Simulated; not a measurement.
# ThSO (PbFCl type): the equilibrium volume, part 2 of 3

Aim: the volume at which the pressure of ThSO (PbFCl type) vanishes.

DFT PBE, scalar-relativistic, plane waves, PAW. The steps go on from the part before.

**5. Volume 17.873 Å³/atom, shape and atoms relaxed (PBE, 6×6×4 mesh)**

Input file input.yaml:

```yaml
crystal:
  lattice:
    - [3.9703743731, 0.0, 0.0]
    - [0.0, 3.9703743731, 0.0]
    - [0.0, 0.0, 6.8028833074]
  atoms:
    - { symbol: Th, position: [0.5, 0.0, 0.1984843496] }
    - { symbol: Th, position: [0.0, 0.5, 0.8015156504] }
    - { symbol: O, position: [0.0, 0.0, 0.0] }
    - { symbol: O, position: [0.5, 0.5, 0.0] }
    - { symbol: S, position: [0.5, 0.0, 0.6385450893] }
    - { symbol: S, position: [0.0, 0.5, 0.3614549107] }
basis:
  ecutwfc: 420
  ecutrho_ratio: 4
kpoints:
  mp_grid: { grid: [6, 6, 4] }
hamiltonian:
  xc: pbe
scf:
  occupations: { method: gaussian, width: 0.05 }
output:
  forces: true
  stress: true
  eigenvalues: true
relax:
  f_tol: 0.01
  max_steps: 40
  cell: { stress_tol: 0.1, fix: [volume] }
```

Launch:

```bash
dft run input.yaml --threads 8 --pin off --max-ram 12288MiB --backend cpu --events-out ev --progress --plain --runs-dir out
```

What it wrote:

```text
Warning: RAYON_NUM_THREADS=8 ignored (pool sized by the plan → 8); use --threads N
Engine: dft, aarch64-unknown-linux-gnu
Pseudopotentials: kind: paw
Pseudopotential: Th, paw, valence charge 12, recommended cutoff 420 eV (normal), Th.paw
Pseudopotential: O, paw, valence charge 6, recommended cutoff 420 eV (normal), O.paw
Pseudopotential: S, paw, valence charge 6, recommended cutoff 420 eV (normal), S.paw
Functional definition: PBE
  parameter kappa = 0.804
  parameter beta = 0.06672455060314922
  exchange = pbe_x(kappa = kappa, mu = beta*pi^2/3)
  correlation = pbe_c(beta = beta)
Crystal: 6 atoms, lattice volume = 107.240 Å³
Basis set: ecut = 420 eV, 2087 PW (Γ), exchange–correlation on 54×54×96 points (8 copies of the dense FFT grid, shifted against one another)
Bands: 30, of which v1, the nominal top of the filled ones, is band 24 counted from 1 (23 counted from 0)
Symmetry: 16 space group operations
Space group: P4/nmm (ITA 129), of the structure as read, at distance tolerance 4.8e-5 Å
k-points: 30 of 144
Non-local potential: Th, projectors of the file, l = 0: 3, l = 1: 2, l = 2: 2, l = 3: 3
Non-local potential: O, projectors of the file, l = 0: 2, l = 1: 2, l = 2: 1
Non-local potential: S, projectors of the file, l = 0: 2, l = 1: 2, l = 2: 2
PAW form: soft (Blöchl's): semilocal exchange-correlation on the pseudo side does not see the compensation charge
PAW one-centre angular grid: Th, 590 points (default); XC on 64 Gauss nodes
PAW one-centre angular grid: O, 110 points (default); XC on 64 Gauss nodes
PAW one-centre angular grid: S, 110 points (default); XC on 64 Gauss nodes
Initial density: superposition of atomic densities (neutral atoms: chi_scale 0, normalization atom), corrected by the library's trained network
Initial wavefunctions: pseudopotential atomic-orbital guess
Functional: x = pbe(κ = 0.804, μ = 0.2195149727645171), c = pbe(β = 0.06672455060314922)
SCF iter   1: F=—  HF=-29419.557486 eV  |F-HF|=—  |Δ(HF+E_count)|=         —  Δρ=4.52e-3  dr2=6.49e-3  ethr=1.77e-3  ⟨swp⟩=5.4  Hψ=3998  notcnv=0
preconditioner: auto → Resta (q_TF=auto, 2.386 Å⁻¹)  ε∞=5.0  [insulator: Δε(μ)=1.134 eV  Ē_g=11.828 eV  σ=0.050 eV  W_gap=1.00  n_scr=20 (ndim 8)  ℏωp=23.8 eV  f_vac=0.000  D(μ)=0.00/eV (n_scr^D=0)  ε∞_Penn≈5.0]
SCF iter   2: F=—  HF=-29419.564313 eV  |F-HF|=—  |Δ(HF+E_count)|=   6.83e-3  Δρ=2.51e-3  dr2=1.78e-3  ethr=1.35e-5  ⟨swp⟩=2.1  Hψ=1860  notcnv=0  defer=7
SCF iter   3: F=—  HF=-29419.567924 eV  |F-HF|=—  |Δ(HF+E_count)|=   3.61e-3  Δρ=1.07e-3  dr2=9.60e-4  ethr=3.70e-6  ⟨swp⟩=2.0  Hψ=1512  notcnv=0  defer=9
SCF iter   4: F=—  HF=-29419.567830 eV  |F-HF|=—  |Δ(HF+E_count)|=   9.44e-5  Δρ=1.36e-4  dr2=8.70e-6  ethr=2.00e-6  ⟨swp⟩=2.0  Hψ=1348  notcnv=0  defer=9
SCF iter   5: F=—  HF=-29419.567753 eV  |F-HF|=—  |Δ(HF+E_count)|=   7.67e-5  Δρ=2.38e-5  dr2=6.30e-7  ethr=1.81e-8  ⟨swp⟩=2.0  Hψ=1490  notcnv=0  defer=11
SCF iter   6: F=-29419.567753 eV  HF=-29419.567753 eV  |F-HF|=5.24e-9  |Δ(HF+E_count)|=   3.21e-7  Δρ=6.21e-6  dr2=3.68e-8  ethr=2.08e-10  ⟨swp⟩=11.3  Hψ=4556  notcnv=0
SCF 1 converged in 6 iterations: F = -29419.567753 eV  dr2 = 3.68e-8
relax step   1: F+E_penalty+E_count = -29419.56775339 eV  Δ(F+E_penalty+E_count) = +0.000e0 eV  max|allowed force component| = 2.177e-1 eV/Å  Δτ_max = 0.0000 Å  P = +0.517 GPa  Ω = 107.240 Å³  fix = [volume]  reactions: volume +0.517 GPa  (6 SCF iters, dr2 threshold 1.00e-7 eV, accepted)
[... 13 lines left out ...]
relax step   2: F+E_penalty+E_count = -29419.56028738 eV  Δ(F+E_penalty+E_count) = +7.466e-3 eV  max|allowed force component| = 4.876e-1 eV/Å  Δτ_max = 0.0304 Å  P = -0.313 GPa  Ω = 107.240 Å³  energy of the carried Pulay correction = -2.492e-17 eV  fix = [volume]  (6 SCF iters, dr2 threshold 6.00e-7 eV, rejected (line search))
[... 11 lines left out ...]
relax step   3: F+E_penalty+E_count = -29419.57020437 eV  Δ(F+E_penalty+E_count) = -2.451e-3 eV  max|allowed force component| = 3.474e-2 eV/Å  Δτ_max = 0.0099 Å  P = +0.187 GPa  Ω = 107.240 Å³  energy of the carried Pulay correction = -2.492e-17 eV  fix = [volume]  reactions: volume +0.187 GPa  (8 SCF iters, accepted)
[... 8 lines left out ...]
relax step   4: F+E_penalty+E_count = -29419.57022488 eV  Δ(F+E_penalty+E_count) = -2.050e-5 eV  max|allowed force component| = 3.105e-2 eV/Å  Δτ_max = 0.0076 Å  P = +0.194 GPa  Ω = 107.240 Å³  energy of the carried Pulay correction = -7.475e-17 eV  fix = [volume]  reactions: volume +0.194 GPa  (5 SCF iters, dr2 threshold 7.54e-8 eV, accepted)
[... 7 lines left out ...]
relax step   5: F+E_penalty+E_count = -29419.57035446 eV  Δ(F+E_penalty+E_count) = -1.296e-4 eV  max|allowed force component| = 3.976e-4 eV/Å  Δτ_max = 0.0037 Å  P = +0.204 GPa  Ω = 107.240 Å³  energy of the carried Pulay correction = +4.983e-17 eV  fix = [volume]  reactions: volume +0.204 GPa  (4 SCF iters, dr2 threshold 6.02e-8 eV, accepted)
[... 9 lines left out ...]
relax step   6: F+E_penalty+E_count = -29419.57037601 eV  Δ(F+E_penalty+E_count) = -2.155e-5 eV  max|allowed force component| = 4.354e-4 eV/Å  Δτ_max = 0.0000 Å  P = +0.203 GPa  Ω = 107.240 Å³  fix = [volume]  reactions: volume +0.203 GPa  stress off target by 6.93e-3 GPa on what of the cell is left free  SCF on the basis re-selected at this cell (its energy is not comparable with the rows above)  (5 SCF iters)
basis re-selected at this cell: Δ(F+E_penalty+E_count) = -2.155e-5 eV, ΔP = -0.000 GPa vs the last step (what re-selecting the basis moved, of the pressure what is left beyond the Pulay correction that the steps carried, after the strain that the cell walked since its last selection, with what the two solves' SCF thresholds leave and, on support functions, any second-order correction that the steps lacked; it is no measure of the basis error at this ecutwfc). This SCF's stress stands 6.93e-3 GPa from its target on what of the cell is left free (relax.cell.stress_tol is 1.00e-1 GPa) and its largest allowed force component is 4.35e-4 eV/Å (relax.f_tol is 1.00e-2 eV/Å): within both
SCF converged after 5 iterations
Free energy (F): -29419.570376 eV
Harris-Foulkes:  -29419.570376 eV  (|F-HF|=1.02e-10)
Internal energy: -29419.570376 eV  (E = F + TS)
E sigma→0 (E₀):  -29419.570376 eV
Fermi energy:    12.707666 eV
--- Per-component energies (eV) ---
  E_band       = 48.183284
  E_kinetic    = 1021.922853
  E_local      = -1745.037855  (includes V_loc(G=0)·N_el)
  E_nonlocal   = 468.330153
  E_hartree    = 600.619624
  E_xc         = -1124.394146
  E_vxc        = -724.393461  (∫ρ·V_xc dr)
  E_paw        = -25613.378497  (= ΣΔE_a)
  E_vpaw       = -173.882641  (= ΣTr[D̂ρ^β])
  E_aug_tail   = 0.004876  (compensation charges beyond the density's cutoff)
  E_ewald      = -3027.637384
  E_smearing   = -0.000000  (= −TS)
  E_closure    = 0.000000  (closes the sum)
  Σ components = -29419.570376   (vs F -29419.570376, Δ=0.00e0)
--- Forces (eV/Å), atoms counted from 1 ---
  atom   1  Th     0.00000000     0.00000000     0.00043539
  atom   2  Th     0.00000000     0.00000000    -0.00043539
  atom   3  O      0.00000000     0.00000000     0.00000000
  atom   4  O      0.00000000     0.00000000     0.00000000
  atom   5  S      0.00000000     0.00000000    -0.00008645
  atom   6  S      0.00000000     0.00000000     0.00008645
  max |Σ_I F_I| component: 5.42e-20 eV/Å
--- Stress (GPa, compression-positive) ---
        0.206763       0.000000       0.000000
        0.000000       0.206763       0.000000
        0.000000       0.000000       0.196374
  P = ⅓ Tr σ = 0.2033 GPa (2.033 kbar)
--- Band table (eV; the first three rows and the last of 30) ---
  k-point 0: bands = ["-26.3456", "-26.2626", "-7.6242", "-5.6532", "-4.4075", "-4.4075", "-4.0775", "-4.0066", "-4.0066", "-2.8839", "0.8218", "0.9996", "7.4380", "7.4860", "7.6072", "7.6072", "9.0578", "9.0578", "9.2449", "10.3080", "10.3080", "12.1247", "12.1464", "12.1464", "13.2674", "14.5993", "15.1724", "15.3654", "15.3654", "15.6334"]
[... 3 lines left out ...]
--- Relaxed structure (5 steps of the walk, 4 accepted, 1 SCFs on fresh bases) ---
  F+E_penalty+E_count = -29419.57037601 eV   max|allowed force component| = 4.354e-4 eV/Å   (the final SCF, on the basis selected at the relaxed cell)
  cell:  # Å, volume = 107.2398 Å³
    - [3.97628274753888, -1.005927425471047e-35, 0.0]
    - [-1.005927425471047e-35, 3.97628274753888, 0.0]
    - [0.0, 0.0, 6.782681464525625]
  atoms:
    - { symbol: Th, position: [0.5, -2.368531005612918e-38, 0.19992496060955986] }
    - { symbol: Th, position: [-2.8422372067355036e-37, 0.5, 0.8000750393904402] }
    - { symbol: O, position: [7.579299217961337e-37, 0.0, 2.2648396068087887e-34] }
    - { symbol: O, position: [0.5, 0.5, -1.1324198034043944e-34] }
    - { symbol: S, position: [0.5, 0.0, 0.6380127011941406] }
    - { symbol: S, position: [-4.737062011225835e-37, 0.5, 0.3619872988058596] }
```

Wall time 5.5 s (8 threads of Arm Neoverse V2, shared host); peak memory 0.58 GiB.

Relaxation path:

```tsv
step	energy from step 1 (meV/atom)	largest force component (eV/Å)	pressure (GPa)	volume (Å³/atom)
1	0.0	0.218	0.52	17.873
2	1.2	0.488	-0.31	17.873
3	-0.4	0.035	0.19	17.873
4	-0.4	0.031	0.19	17.873
5	-0.4	0.000	0.20	17.873
6	-0.4	0.000	0.20	17.873
```

Step 1 is the start. Step 2 was tried and not accepted. Step 6 repeats the geometry before it on a plane-wave basis chosen anew for the final cell, which leaves the energy as it was. The run keeps the 16 symmetry operations that it found, so it can't reach a distortion that breaks them.

Read off: volume 17.873 Å³/atom, pressure 0.20 GPa, gap on the mesh 1.12 eV.

**6. The same volume again, shape and atoms relaxed**

Input file input.yaml:

```yaml
crystal:
  lattice:
    - [3.9762827475, 0.0, 0.0]
    - [0.0, 3.9762827475, 0.0]
    - [0.0, 0.0, 6.7826814645]
  atoms:
    - { symbol: Th, position: [0.5, 0.0, 0.1999249606] }
    - { symbol: Th, position: [0.0, 0.5, 0.8000750394] }
    - { symbol: O, position: [0.0, 0.0, 0.0] }
    - { symbol: O, position: [0.5, 0.5, 0.0] }
    - { symbol: S, position: [0.5, 0.0, 0.6380127012] }
    - { symbol: S, position: [0.0, 0.5, 0.3619872988] }
basis:
  ecutwfc: 420
  ecutrho_ratio: 4
kpoints:
  mp_grid: { grid: [6, 6, 4] }
hamiltonian:
  xc: pbe
scf:
  occupations: { method: gaussian, width: 0.05 }
output:
  forces: true
  stress: true
  eigenvalues: true
relax:
  f_tol: 0.01
  max_steps: 40
  cell: { stress_tol: 0.1, fix: [volume] }
```

Launch:

```bash
dft run input.yaml --threads 8 --pin off --max-ram 12288MiB --backend cpu --events-out ev --progress --plain --runs-dir out
```

What it wrote:

```text
Warning: RAYON_NUM_THREADS=8 ignored (pool sized by the plan → 8); use --threads N
[... 10 set-up lines as earlier in the session ...]
Crystal: 6 atoms, lattice volume = 107.240 Å³
Basis set: ecut = 420 eV, 2103 PW (Γ), exchange–correlation on 54×54×96 points (8 copies of the dense FFT grid, shifted against one another)
Bands: 30, of which v1, the nominal top of the filled ones, is band 24 counted from 1 (23 counted from 0)
[... 2 set-up lines as earlier in the session ...]
k-points: 30 of 144
[... 10 set-up lines as earlier in the session ...]
SCF iter   1: F=—  HF=-29419.559934 eV  |F-HF|=—  |Δ(HF+E_count)|=         —  Δρ=4.54e-3  dr2=6.33e-3  ethr=1.77e-3  ⟨swp⟩=5.4  Hψ=4012  notcnv=0
preconditioner: auto → Resta (q_TF=auto, 2.386 Å⁻¹)  ε∞=5.1  [insulator: Δε(μ)=1.125 eV  Ē_g=11.813 eV  σ=0.050 eV  W_gap=1.00  n_scr=20 (ndim 8)  ℏωp=23.8 eV  f_vac=0.000  D(μ)=0.00/eV (n_scr^D=0)  ε∞_Penn≈5.1]
SCF iter   2: F=—  HF=-29419.566888 eV  |F-HF|=—  |Δ(HF+E_count)|=   6.95e-3  Δρ=2.52e-3  dr2=1.79e-3  ethr=1.32e-5  ⟨swp⟩=2.2  Hψ=1847  notcnv=0  defer=9
SCF iter   3: F=—  HF=-29419.570569 eV  |F-HF|=—  |Δ(HF+E_count)|=   3.68e-3  Δρ=1.08e-3  dr2=9.99e-4  ethr=3.72e-6  ⟨swp⟩=2.0  Hψ=1510  notcnv=0  defer=11
SCF iter   4: F=—  HF=-29419.570461 eV  |F-HF|=—  |Δ(HF+E_count)|=   1.08e-4  Δρ=1.33e-4  dr2=8.23e-6  ethr=2.08e-6  ⟨swp⟩=2.0  Hψ=1345  notcnv=0  defer=11
SCF iter   5: F=—  HF=-29419.570376 eV  |F-HF|=—  |Δ(HF+E_count)|=   8.47e-5  Δρ=2.23e-5  dr2=5.84e-7  ethr=1.71e-8  ⟨swp⟩=2.0  Hψ=1504  notcnv=0  defer=13
SCF iter   6: F=-29419.570376 eV  HF=-29419.570376 eV  |F-HF|=1.24e-9  |Δ(HF+E_count)|=   2.04e-7  Δρ=6.35e-6  dr2=3.73e-8  ethr=2.08e-10  ⟨swp⟩=11.4  Hψ=4558  notcnv=0
SCF 1 converged in 6 iterations: F = -29419.570376 eV  dr2 = 3.73e-8
relax step   1: F+E_penalty+E_count = -29419.57037600 eV  Δ(F+E_penalty+E_count) = +0.000e0 eV  max|allowed force component| = 4.759e-4 eV/Å  Δτ_max = 0.0000 Å  P = +0.203 GPa  Ω = 107.240 Å³  fix = [volume]  reactions: volume +0.203 GPa  (6 SCF iters, dr2 threshold 1.00e-7 eV, accepted)
Initial density: handed on by an earlier stage of this run
Initial wavefunctions: pseudopotential atomic-orbital guess (no wavefunctions were taken with the density)
iter 1 solved again at ethr=8.82e-9 eV; its pass at ethr=3.10e-3 eV (dr2=4.23e-6 eV) is discarded
SCF iter   1: F=—  HF=-29419.570477 eV  |F-HF|=—  |Δ(HF+E_count)|=         —  Δρ=6.38e-6  dr2=3.75e-8  ethr=8.82e-9  ⟨swp⟩=5.5  Hψ=7773  notcnv=0
preconditioner: auto → Resta (q_TF=auto, 2.386 Å⁻¹)  ε∞=5.1  [insulator: Δε(μ)=1.121 eV  Ē_g=11.812 eV  σ=0.050 eV  W_gap=1.00  n_scr=20 (ndim 8)  ℏωp=23.8 eV  f_vac=0.000  D(μ)=0.00/eV (n_scr^D=0)  ε∞_Penn≈5.1]
SCF iter   2: F=—  HF=-29419.570376 eV  |F-HF|=—  |Δ(HF+E_count)|=   1.01e-4  Δρ=3.77e-6  dr2=1.26e-8  ethr=7.81e-11  ⟨swp⟩=2.1  Hψ=1607  notcnv=0
SCF iter   3: F=—  HF=-29419.570376 eV  |F-HF|=—  |Δ(HF+E_count)|=   5.34e-9  Δρ=2.29e-6  dr2=6.20e-9  ethr=2.62e-11  ⟨swp⟩=2.1  Hψ=1324  notcnv=0
SCF iter   4: F=-29419.570376 eV  HF=-29419.570376 eV  |F-HF|=4.00e-11  |Δ(HF+E_count)|=  1.16e-10  Δρ=4.82e-7  dr2=1.89e-10  ethr=1.00e-12  ⟨swp⟩=5.0  Hψ=4152  notcnv=0
SCF 2 converged in 4 iterations: F = -29419.570376 eV  dr2 = 1.89e-10
relax step   2: F+E_penalty+E_count = -29419.57037601 eV  Δ(F+E_penalty+E_count) = -1.036e-8 eV  max|allowed force component| = 4.318e-4 eV/Å  Δτ_max = 0.0000 Å  P = +0.203 GPa  Ω = 107.240 Å³  fix = [volume]  reactions: volume +0.203 GPa  stress off target by 6.92e-3 GPa on what of the cell is left free  SCF on the basis re-selected at this cell (its energy is not comparable with the rows above)  (4 SCF iters)
basis re-selected at this cell: Δ(F+E_penalty+E_count) = -1.036e-8 eV, ΔP = -0.000 GPa vs the last step (what re-selecting the basis moved, of the pressure what is left beyond the Pulay correction that the steps carried, after the strain that the cell walked since its last selection, with what the two solves' SCF thresholds leave and, on support functions, any second-order correction that the steps lacked; it is no measure of the basis error at this ecutwfc). This SCF's stress stands 6.92e-3 GPa from its target on what of the cell is left free (relax.cell.stress_tol is 1.00e-1 GPa) and its largest allowed force component is 4.32e-4 eV/Å (relax.f_tol is 1.00e-2 eV/Å): within both
SCF converged after 4 iterations
Free energy (F): -29419.570376 eV
Harris-Foulkes:  -29419.570376 eV  (|F-HF|=4.00e-11)
Internal energy: -29419.570376 eV  (E = F + TS)
E sigma→0 (E₀):  -29419.570376 eV
Fermi energy:    12.707669 eV
--- Per-component energies (eV) ---
  E_band       = 48.183317
  E_kinetic    = 1021.922815
  E_local      = -1745.038023  (includes V_loc(G=0)·N_el)
  E_nonlocal   = 468.330180
  E_hartree    = 600.619798
  E_xc         = -1124.394123
  E_vxc        = -724.393432  (∫ρ·V_xc dr)
  E_paw        = -25613.378515  (= ΣΔE_a)
  E_vpaw       = -173.882649  (= ΣTr[D̂ρ^β])
  E_aug_tail   = 0.004876  (compensation charges beyond the density's cutoff)
  E_ewald      = -3027.637384
  E_smearing   = -0.000000  (= −TS)
  E_closure    = -0.000000  (closes the sum)
  Σ components = -29419.570376   (vs F -29419.570376, Δ=0.00e0)
--- Forces (eV/Å), atoms counted from 1 ---
  atom   1  Th    -0.00000000     0.00000000     0.00043185
  atom   2  Th     0.00000000     0.00000000    -0.00043185
  atom   3  O      0.00000000     0.00000000    -0.00000000
  atom   4  O     -0.00000000     0.00000000     0.00000000
  atom   5  S      0.00000000     0.00000000    -0.00008737
  atom   6  S     -0.00000000     0.00000000     0.00008737
  max |Σ_I F_I| component: 0.00e0 eV/Å
--- Stress (GPa, compression-positive) ---
        0.206741       0.000000      -0.000000
        0.000000       0.206741      -0.000000
       -0.000000      -0.000000       0.196357
  P = ⅓ Tr σ = 0.2033 GPa (2.033 kbar)
--- Band table (eV; the first three rows and the last of 30) ---
  k-point 0: bands = ["-26.3456", "-26.2626", "-7.6242", "-5.6532", "-4.4075", "-4.4075", "-4.0775", "-4.0066", "-4.0066", "-2.8839", "0.8218", "0.9997", "7.4380", "7.4860", "7.6072", "7.6072", "9.0578", "9.0578", "9.2449", "10.3080", "10.3080", "12.1247", "12.1464", "12.1464", "13.2674", "14.5993", "15.1724", "15.3654", "15.3654", "15.6334"]
  k-point 1: bands = ["-26.3444", "-26.2639", "-7.6119", "-5.6532", "-4.3983", "-4.3983", "-4.2571", "-4.0171", "-4.0171", "-2.6279", "0.6408", "1.1108", "7.1893", "7.4771", "7.6547", "7.6547", "8.9140", "8.9140", "9.6321", "10.5608", "10.5608", "11.6180", "11.9382", "11.9382", "13.4650", "14.4156", "15.1965", "15.4381", "15.4381", "15.5101"]
  k-point 2: bands = ["-26.3431", "-26.2652", "-7.5993", "-5.6531", "-4.3969", "-4.3886", "-4.3886", "-4.0282", "-4.0282", "-2.4025", "0.4940", "1.1801", "6.9773", "7.4678", "7.7090", "7.7090", "8.7835", "8.7835", "10.2260", "10.8890", "10.8890", "10.9115", "11.6348", "11.6348", "13.8934", "13.9990", "15.2339", "15.4259", "15.4762", "15.5352"]
  k-point 29: bands = ["-26.2477", "-26.2477", "-7.6402", "-7.6402", "-4.5958", "-4.5958", "-4.4517", "-4.4517", "-2.2552", "-2.2552", "0.9073", "0.9073", "7.0141", "7.0141", "8.5619", "8.5619", "9.2697", "9.2697", "9.4715", "9.4715", "11.0844", "11.0844", "11.1955", "11.1955", "15.2168", "15.2168", "15.3010", "15.3010", "15.4232", "15.4232"]
--- Relaxed structure (1 steps of the walk, 1 accepted, 1 SCFs on fresh bases) ---
  F+E_penalty+E_count = -29419.57037601 eV   max|allowed force component| = 4.318e-4 eV/Å   (the final SCF, on the basis selected at the relaxed cell)
  cell:  # Å, volume = 107.2398 Å³
    - [3.9762827475, 0.0, 0.0]
    - [0.0, 3.9762827475, 0.0]
    - [0.0, 0.0, 6.7826814645]
  atoms:
    - { symbol: Th, position: [0.49999999999999994, 0.0, 0.19992496060000003] }
    - { symbol: Th, position: [0.0, 0.49999999999999994, 0.8000750394] }
    - { symbol: O, position: [0.0, 0.0, 0.0] }
    - { symbol: O, position: [0.49999999999999994, 0.49999999999999994, 0.0] }
    - { symbol: S, position: [0.49999999999999994, 0.0, 0.6380127012] }
    - { symbol: S, position: [0.0, 0.49999999999999994, 0.3619872988] }
```

Run time: 1.8 s. Hardware: 8 threads of Arm Neoverse V2, shared host; peak memory 0.56 GiB.

The steps of the relaxation:

```tsv
step	energy from step 1 (meV/atom)	largest force component (eV/Å)	pressure (GPa)	volume (Å³/atom)
1	0.0	0.000	0.20	17.873
2	0.0	0.000	0.20	17.873
```

Step 1 is the start. Step 2 repeats the geometry before it on a plane-wave basis chosen anew for the final cell, which leaves the energy as it was. The run keeps the 16 symmetry operations that it found, so it can't reach a distortion that breaks them.

Result: volume 17.873 Å³/atom, pressure 0.20 GPa, mesh gap 1.12 eV.

(Continued in part 3 of 3.)
